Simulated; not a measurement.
# Ta2Co3Ge: what a guessed cell relaxes into, part 4 of 4

The task: take a trial cell of Ta2Co3Ge to zero force and stress.

DFT PBE, scalar-relativistic, plane waves, PAW. Earlier steps stand in the parts before.

### Step 5. Changed: ecutwfc 350 eV, mixing.algorithm broyden, mixing.beta 0.5, mixing.ndim 8

input.yaml

```yaml
crystal:
  lattice:
    - [4.5691871447, 0.0, 0.0]
    - [-2.2845935723, 3.957032142, 0.0]
    - [0.0, 0.0, 4.8678201629]
  atoms:
    - { symbol: Ta, position: [0.3333333333, 0.6666666667, 0.0] }
    - { symbol: Ta, position: [0.6666666667, 0.3333333333, 0.0] }
    - { symbol: Co, position: [0.3333333333, 0.6666666667, 0.5], spin: 0.89 }
    - { symbol: Co, position: [0.6666666667, 0.3333333333, 0.5], spin: 0.89 }
    - { symbol: Co, position: [0.0, 0.0, 0.0] }
    - { symbol: Ge, position: [0.0, 0.0, 0.5] }
basis:
  ecutwfc: "350 eV"
kpoints:
  mp_grid: { grid: [12, 12, 8] }
hamiltonian:
  xc: pbe
scf:
  occupations: { method: gaussian, width: 0.1 }
  mixing: { algorithm: broyden, beta: 0.5, ndim: 8 }
output:
  forces: true
  eigenvalues: true
  stress: true
magnetization:
  spin_polarized: true
```

Started as:

```console
$ dft run input.yaml --threads 1 --pin off --max-ram 2560MiB --backend cpu --events-out ev --progress --plain --runs-dir out
```

Log:

```text
Warning: basis.ecutwfc = 350 eV is below the records' recommended 420 eV, and the density's cutoff is lower with it unless basis.ecutrho_ratio is high enough to keep the records' density cutoff: compare with a run at a higher cutoff
Warning: RAYON_NUM_THREADS=1 ignored (pool sized by the plan → 1); use --threads N
Engine: dft, aarch64-unknown-linux-gnu
Pseudopotentials: kind: paw
Pseudopotential: Ta, paw, valence charge 13, recommended cutoff 420 eV (normal), Ta.paw
Pseudopotential: Co, paw, valence charge 17, recommended cutoff 420 eV (normal), Co.paw
Pseudopotential: Ge, paw, valence charge 14, recommended cutoff 420 eV (normal), Ge.paw
Functional definition: PBE
  parameter kappa = 0.804
  parameter beta = 0.06672455060314922
  exchange = pbe_x(kappa = kappa, mu = beta*pi^2/3)
  correlation = pbe_c(beta = beta)
Crystal: 6 atoms, lattice volume = 88.012 Å³
Basis set: ecut = 350 eV, 1281 PW (Γ), exchange–correlation on 60×60×60 points (8 copies of the dense FFT grid, shifted against one another)
Bands: 56, of which v1, the nominal top of the filled ones, is band 46 counted from 1 (45 counted from 0)
Symmetry: 24 space group operations
Space group: P6/mmm (ITA 191), of the structure as read, at distance tolerance 4.4e-5 Å
Magnetic group: BNS 191.233 (UNI 1463), of the structure as read, at distance tolerance 4.4e-5 Å
k-points: 95 of 1152
Non-local potential: Ta, projectors of the file, l = 0: 3, l = 1: 2, l = 2: 2, l = 3: 1
Non-local potential: Co, projectors of the file, l = 0: 3, l = 1: 2, l = 2: 3, l = 3: 1
Non-local potential: Ge, projectors of the file, l = 0: 2, l = 1: 2, l = 2: 3, l = 3: 1
PAW form: soft (Blöchl's): semilocal exchange-correlation on the pseudo side does not see the compensation charge
PAW one-centre angular grid: Ta, 590 points (default); XC on 64 Gauss nodes
PAW one-centre angular grid: Co, 590 points (default); XC on 64 Gauss nodes
PAW one-centre angular grid: Ge, 590 points (default); XC on 64 Gauss nodes
Initial density: superposition of atomic densities (chi_scale 0.1, normalization cell)
Starting moments: Σ|m| = 1.78 μB on 2 of 6 sites
Initial wavefunctions: pseudopotential atomic-orbital guess
Functional: x = pbe(κ = 0.804, μ = 0.2195149727645171), c = pbe(β = 0.06672455060314922)
SCF iter   1: F=—  HF=-39531.255360 eV  |F-HF|=—  |Δ(HF+E_count)|=         —  Δρ=7.99e-2 (↑6.18e-2 ↓7.99e-2)  dr2=4.82e0  dr2_m=2.95e0  M=2.200 μB ∫|m|=3.678 μB  β_m=1.00  ethr=3.10e-3  ⟨swp⟩=5.5  Hψ=32284  notcnv=0
Mixer restart at iter 1: flushing history
preconditioner: auto → Kerker (q_TF=auto, 2.744 Å⁻¹)  [metal: Δε(μ)=0.000 eV  Ē_g=8.774 eV  σ=0.100 eV  W_gap=0.00  n_scr=22 (ndim 8)  ℏωp=28.3 eV  f_vac=0.000  D(μ)=7.67/eV (n_scr^D=84)]
spin=Collinear: Kerker preconditioning applied to the charge; magnetization (m = ρ↑ − ρ↓) channel mixes plain (no charge-response kernel on spin).
SCF iter   2: F=—  HF=-39529.898810 eV  |F-HF|=—  |Δ(HF+E_count)|=    1.36e0  Δρ=3.55e-2 (↑2.65e-2 ↓3.55e-2)  dr2=2.46e0  dr2_m=3.48e-2  M=1.918 μB ∫|m|=3.702 μB  β_m=1.00  ethr=3.10e-3  ⟨swp⟩=2.1  Hψ=22398  notcnv=0  defer=602  κ⁻¹=1.0e0(r=1)
SCF iter   3: F=—  HF=-39532.039145 eV  |F-HF|=—  |Δ(HF+E_count)|=    2.14e0  Δρ=2.59e-2 (↑1.70e-2 ↓2.59e-2)  dr2=1.07e0  dr2_m=1.80e-1  M=1.651 μB ∫|m|=3.248 μB  β_m=1.00  ethr=2.71e-3  ⟨swp⟩=2.0  Hψ=16272  notcnv=0  defer=625  κ⁻¹=4.9e-2(r=2)
SCF iter   4: F=—  HF=-39533.330726 eV  |F-HF|=—  |Δ(HF+E_count)|=    1.29e0  Δρ=2.38e-2 (↑1.78e-2 ↓2.38e-2)  dr2=1.17e0  dr2_m=1.30e-1  M=1.433 μB ∫|m|=2.707 μB  β_m=1.00  ethr=1.17e-3  ⟨swp⟩=2.0  Hψ=13084  notcnv=0  defer=640  κ⁻¹=5.1e-3(r=3)
SCF iter   5: F=—  HF=-39534.572910 eV  |F-HF|=—  |Δ(HF+E_count)|=    1.24e0  Δρ=8.52e-3 (↑8.52e-3 ↓7.45e-3)  dr2=3.76e-1  dr2_m=1.76e-3  M=1.237 μB ∫|m|=1.975 μB  β_m=1.00  ethr=1.17e-3  ⟨swp⟩=2.7  Hψ=18595  notcnv=0  defer=637  κ⁻¹=8.1e-4(r=4)
SCF iter   6: F=—  HF=-39534.692039 eV  |F-HF|=—  |Δ(HF+E_count)|=   1.19e-1  Δρ=7.38e-3 (↑6.75e-3 ↓7.38e-3)  dr2=8.12e-2  dr2_m=2.95e-2  M=1.236 μB ∫|m|=1.963 μB  β_m=1.00  ethr=4.13e-4  ⟨swp⟩=2.1  Hψ=15444  notcnv=0  defer=623  κ⁻¹=4.7e-4(r=5)
SCF iter   7: F=—  HF=-39534.707459 eV  |F-HF|=—  |Δ(HF+E_count)|=   1.54e-2  Δρ=4.06e-3 (↑4.06e-3 ↓3.08e-3)  dr2=2.72e-2  dr2_m=9.25e-4  M=1.175 μB ∫|m|=1.743 μB  β_m=1.00  ethr=8.93e-5  ⟨swp⟩=2.0  Hψ=16841  notcnv=0  defer=613  κ⁻¹=3.4e-4(r=6)
SCF iter   8: F=—  HF=-39534.720451 eV  |F-HF|=—  |Δ(HF+E_count)|=   1.30e-2  Δρ=2.35e-3 (↑1.38e-3 ↓2.35e-3)  dr2=7.46e-3  dr2_m=7.12e-4  M=1.186 μB ∫|m|=1.795 μB  β_m=1.00  ethr=2.99e-5  ⟨swp⟩=2.1  Hψ=14041  notcnv=0  defer=589  κ⁻¹=6.6e-5(r=7)
SCF iter   9: F=—  HF=-39534.722403 eV  |F-HF|=—  |Δ(HF+E_count)|=   1.95e-3  Δρ=7.43e-4 (↑7.43e-4 ↓3.77e-4)  dr2=3.03e-4  dr2_m=1.58e-4  M=1.202 μB ∫|m|=1.851 μB  β_m=1.00  ethr=8.20e-6  ⟨swp⟩=2.0  Hψ=16727  notcnv=0  defer=589  κ⁻¹=1.2e-5(r=8)
SCF iter  10: F=—  HF=-39534.722736 eV  |F-HF|=—  |Δ(HF+E_count)|=   3.33e-4  Δρ=3.07e-4 (↑1.54e-4 ↓3.07e-4)  dr2=1.18e-4  dr2_m=7.13e-6  M=1.202 μB ∫|m|=1.846 μB  β_m=1.00  ethr=3.33e-7  ⟨swp⟩=2.0  Hψ=19142  notcnv=0  defer=589  κ⁻¹=8.2e-6(r=8)
SCF iter  11: F=—  HF=-39534.722765 eV  |F-HF|=—  |Δ(HF+E_count)|=   2.92e-5  Δρ=2.14e-4 (↑1.76e-4 ↓2.14e-4)  dr2=4.31e-5  dr2_m=2.04e-5  M=1.202 μB ∫|m|=1.847 μB  β_m=1.00  ethr=1.30e-7  ⟨swp⟩=2.0  Hψ=13928  notcnv=0  defer=589  κ⁻¹=9.9e-6(r=8)
SCF iter  12: F=—  HF=-39534.722753 eV  |F-HF|=—  |Δ(HF+E_count)|=   1.26e-5  Δρ=2.09e-4 (↑6.21e-5 ↓2.09e-4)  dr2=3.77e-5  dr2_m=9.85e-6  M=1.203 μB ∫|m|=1.848 μB  β_m=1.00  ethr=4.74e-8  ⟨swp⟩=2.0  Hψ=17779  notcnv=0  defer=589  κ⁻¹=4.3e-7(r=8)
SCF iter  13: F=—  HF=-39534.722786 eV  |F-HF|=—  |Δ(HF+E_count)|=   3.31e-5  Δρ=5.81e-5 (↑5.81e-5 ↓5.26e-5)  dr2=1.18e-6  dr2_m=1.97e-6  M=1.204 μB ∫|m|=1.851 μB  β_m=1.00  ethr=4.14e-8  ⟨swp⟩=2.0  Hψ=19153  notcnv=0  defer=589  κ⁻¹=1.4e-6(r=8)
SCF iter  14: F=—  HF=-39534.722788 eV  |F-HF|=—  |Δ(HF+E_count)|=   2.12e-6  Δρ=3.24e-5 (↑3.24e-5 ↓2.56e-5)  dr2=2.18e-6  dr2_m=1.26e-8  M=1.204 μB ∫|m|=1.852 μB  β_m=1.00  ethr=1.29e-9  ⟨swp⟩=2.0  Hψ=19336  notcnv=0  defer=589  κ⁻¹=1.3e-6(r=8)
SCF iter  15: F=—  HF=-39534.722789 eV  |F-HF|=—  |Δ(HF+E_count)|=   1.38e-6  Δρ=1.43e-5 (↑4.91e-6 ↓1.43e-5)  dr2=2.23e-7  dr2_m=2.31e-8  M=1.204 μB ∫|m|=1.852 μB  β_m=1.00  ethr=1.29e-9  ⟨swp⟩=2.0  Hψ=19173  notcnv=0  defer=589  κ⁻¹=1.9e-6(r=8)
SCF iter  16: F=—  HF=-39534.722789 eV  |F-HF|=—  |Δ(HF+E_count)|=   1.11e-7  Δρ=4.69e-6 (↑4.32e-6 ↓4.69e-6)  dr2=6.08e-8  dr2_m=3.97e-10  M=1.204 μB ∫|m|=1.852 μB  β_m=1.00  ethr=2.45e-10  ⟨swp⟩=2.0  Hψ=18499  notcnv=0  defer=589  κ⁻¹=4.3e-7(r=8)
SCF iter  17: F=—  HF=-39534.722789 eV  |F-HF|=—  |Δ(HF+E_count)|=   5.00e-8  Δρ=2.44e-6 (↑1.00e-6 ↓2.44e-6)  dr2=7.15e-9  dr2_m=7.73e-10  M=1.204 μB ∫|m|=1.852 μB  β_m=1.00  ethr=6.68e-11  ⟨swp⟩=2.0  Hψ=18706  notcnv=0  defer=589  κ⁻¹=8.0e-6(r=8)
SCF iter  18: F=-39534.722789 eV  HF=-39534.722789 eV  |F-HF|=4.91e-8  |Δ(HF+E_count)|=   5.86e-9  Δρ=5.31e-6 (↑2.29e-6 ↓5.31e-6)  dr2=5.32e-8  dr2_m=2.19e-9  M=1.204 μB ∫|m|=1.852 μB  ethr=7.86e-12  ⟨swp⟩=6.9  Hψ=37018  notcnv=0
SCF 1 converged in 18 iterations: F = -39534.722789 eV  dr2 = 5.32e-8
this state was not tested for a lower state beside it, because the mixer in use, unlike msr1, does not test its closes by its own steps (another_mixer; see scf.mixing.algorithm and scf.lower_state_search)
SCF converged after 18 iterations
Magnetization: 1.2043 μB (46.1022 up, 44.8978 down)
Absolute magnetization: 1.8534 μB (∫|ρ↑−ρ↓|, with the PAW one-centre terms)
Spin contamination: 0.1325 ħ² per cell (⟨S²⟩ above its minimum at these occupations)
Per-site moments (μB) at R_I (Å): [(-0.02781255344108399, 1.003987908598125), (-0.027812553441084, 1.003987908598125), (0.7310855110897881, 1.003987908598125), (0.731085511089788, 1.003987908598125), (-0.15812739861778127, 1.003987908598125), (0.005370932884256228, 1.003987908598125)]
Free energy (F): -39534.722789 eV
Harris-Foulkes:  -39534.722789 eV  (|F-HF|=4.91e-8)
Internal energy: -39534.698015 eV  (E = F + TS)
E sigma→0 (E₀):  -39534.710402 eV
Entropy (-TS):   -0.024774 eV (-4.129 meV/atom)
Fermi energy:    17.068546 eV
--- Per-component energies (eV) ---
  E_band       = -1094.987334
  E_kinetic    = 2212.293489
  E_local      = -13016.200723  (includes V_loc(G=0)·N_el)
  E_nonlocal   = 1837.417932
  E_hartree    = 5501.636696
  E_xc         = -987.706459
  E_vxc        = -1086.076118  (∫ρ·V_xc dr)
  E_paw        = -23380.080156  (= ΣΔE_a)
  E_vpaw       = -2045.680000  (= ΣTr[D̂ρ^β])
  E_aug_tail   = 0.005006  (compensation charges beyond the density's cutoff)
  E_ewald      = -11702.063799
  E_smearing   = -0.024774  (= −TS)
  E_closure    = -0.000000  (closes the sum)
  Σ components = -39534.722789   (vs F -39534.722789, Δ=0.00e0)
--- Forces (eV/Å), atoms counted from 1 ---
  atom   1  Ta    -0.00000000    -0.00000000     0.00000000
  atom   2  Ta     0.00000000     0.00000000    -0.00000000
  atom   3  Co     0.00000000     0.00000000    -0.00000000
  atom   4  Co    -0.00000000    -0.00000000     0.00000000
  atom   5  Co     0.00000000    -0.00000000     0.00000000
  atom   6  Ge    -0.00000000     0.00000000     0.00000000
  max |Σ_I F_I| component: 1.11e-16 eV/Å
--- Stress (GPa, compression-positive) ---
       -0.034036      -0.000000       0.000000
       -0.000000      -0.034036      -0.000000
        0.000000      -0.000000       0.044589
  P = ⅓ Tr σ = -0.0078 GPa (-0.078 kbar)
--- Band table (eV; the first three rows and the last of 190) ---
  k-point 0 ↑: bands = ["-78.0821", "-78.0694", "-77.3884", "-50.7006", "-50.5005", "-41.4406", "-41.4406", "-41.3788", "-41.3788", "-41.3414", "-41.3283", "-40.7848", "-40.7848", "-40.5361", "-17.7223", "-17.7223", "-17.4165", "-17.1302", "-16.6649", "-16.6649", "-7.5822", "-7.5582", "-7.5582", "-7.5449", "-7.5449", "6.5207", "11.8399", "13.2248", "13.3496", "13.3496", "13.7426", "13.7426", "13.9214", "14.3693", "14.7844", "14.7844", "14.9750", "14.9750", "15.6564", "15.6564", "15.7374", "16.2227", "16.2227", "16.2966", "16.2966", "17.5197", "17.5197", "18.0838", "18.0838", "18.1156", "19.7581", "19.9936", "19.9936", "20.6182", "20.6182", "20.6433"]
  k-point 1 ↑: bands = ["-78.0819", "-78.0695", "-77.3884", "-50.7008", "-50.5008", "-41.4407", "-41.4407", "-41.3788", "-41.3788", "-41.3406", "-41.3278", "-40.7848", "-40.7848", "-40.5361", "-17.7224", "-17.7224", "-17.4204", "-17.1338", "-16.6650", "-16.6650", "-7.5811", "-7.5582", "-7.5582", "-7.5449", "-7.5449", "6.6129", "11.5325", "13.3382", "13.3382", "13.3704", "13.8127", "13.8127", "14.0949", "14.3278", "14.8331", "14.8331", "14.9685", "14.9685", "15.6625", "15.6625", "15.9363", "16.1819", "16.1819", "16.3175", "16.3175", "17.3694", "17.3694", "17.9252", "17.9252", "18.2813", "19.6262", "19.7967", "19.7967", "20.8193", "20.8193", "21.0267"]
  k-point 2 ↑: bands = ["-78.0825", "-78.0695", "-77.3886", "-50.7014", "-50.5012", "-41.4407", "-41.4407", "-41.3790", "-41.3790", "-41.3394", "-41.3264", "-40.7849", "-40.7849", "-40.5363", "-17.7226", "-17.7226", "-17.4303", "-17.1425", "-16.6652", "-16.6652", "-7.5790", "-7.5584", "-7.5584", "-7.5448", "-7.5448", "6.8663", "10.8407", "13.3134", "13.3134", "13.7318", "14.0159", "14.0159", "14.3742", "14.5815", "14.9355", "14.9355", "14.9504", "14.9504", "15.6838", "15.6838", "16.0955", "16.0955", "16.1782", "16.3534", "16.3534", "16.8858", "16.8858", "17.7937", "17.7937", "18.4982", "19.2058", "19.4927", "19.4927", "20.9930", "21.1270", "21.1270"]
  k-point 94 ↓: bands = ["-77.5807", "-77.2183", "-77.2183", "-50.6194", "-50.6194", "-40.9615", "-40.9615", "-40.7507", "-40.7507", "-40.7436", "-40.4830", "-40.4440", "-40.4440", "-40.4048", "-17.8797", "-17.3353", "-17.3353", "-17.2180", "-17.2180", "-16.5279", "-7.5662", "-7.5638", "-7.5638", "-7.5397", "-7.5397", "8.1949", "11.9345", "12.1856", "12.1856", "13.2063", "13.2063", "14.1604", "14.7903", "14.8698", "14.8698", "15.5360", "15.5360", "15.5881", "15.9634", "15.9634", "16.5837", "16.5837", "16.5981", "16.7271", "16.9436", "16.9436", "17.3011", "17.4058", "17.4058", "18.0486", "19.0585", "19.0585", "19.0892", "19.0892", "20.8374", "23.3426"]
```

It took 90 s on 1 thread of Arm Neoverse V1, shared host; peak memory 0.86 GiB.

| run | ending | energy change | pressure (GPa) | gap (eV) | abs. moment (μB) | force (eV/Å) | cycles | time |
| --- | --- | --- | --- | --- | --- | --- | --- | --- |
| step 4 | converged | 0 | 0.0 | 0.00 | 1.86 | 0.00 | - | 6 min |
| variant | converged | +25.4 meV/atom | 0.0 | 0.00 | 1.85 | 0.00 | 18 | 90 s |

Changing the cutoff and mixing moves the energy by +25.4 meV/atom. The lower cutoff gives the higher energy: the smaller basis describes the state less well. The log warns that the cutoff is under what these potentials recommend, so the shift is basis error. These settings are too coarse to quote as the system's properties.

### Step 6. Outcome

What follows sums up all 4 parts. Changes of volume or cell count from the first structure of part 1.

| quantity | value |
| --- | --- |
| symmetry at the end (tolerance 0.05 Å) | space group P6/mmm (No. 191) |
| conventional cell | a = 4.569 Å, b = 4.569 Å, c = 4.868 Å, α = 90.00°, β = 90.00°, γ = 120.00° |
| volume | 14.67 Å³/atom |
| energy over the elements | +0.51 eV/atom |
| gap on the mesh | none (metal) |
| total moment | 1.21 μB/cell |

**Reading.** The space group P6/mmm (No. 191) is kept, and the volume per atom shrinks by 13.5 % from the first guess. The formation energy is positive, so the separate elements lie lower. No finished test with a distortion of lower symmetry is shown, so the end may be a saddle point. Spin-orbit coupling is left out for Ta. Other magnetic orders were not searched.
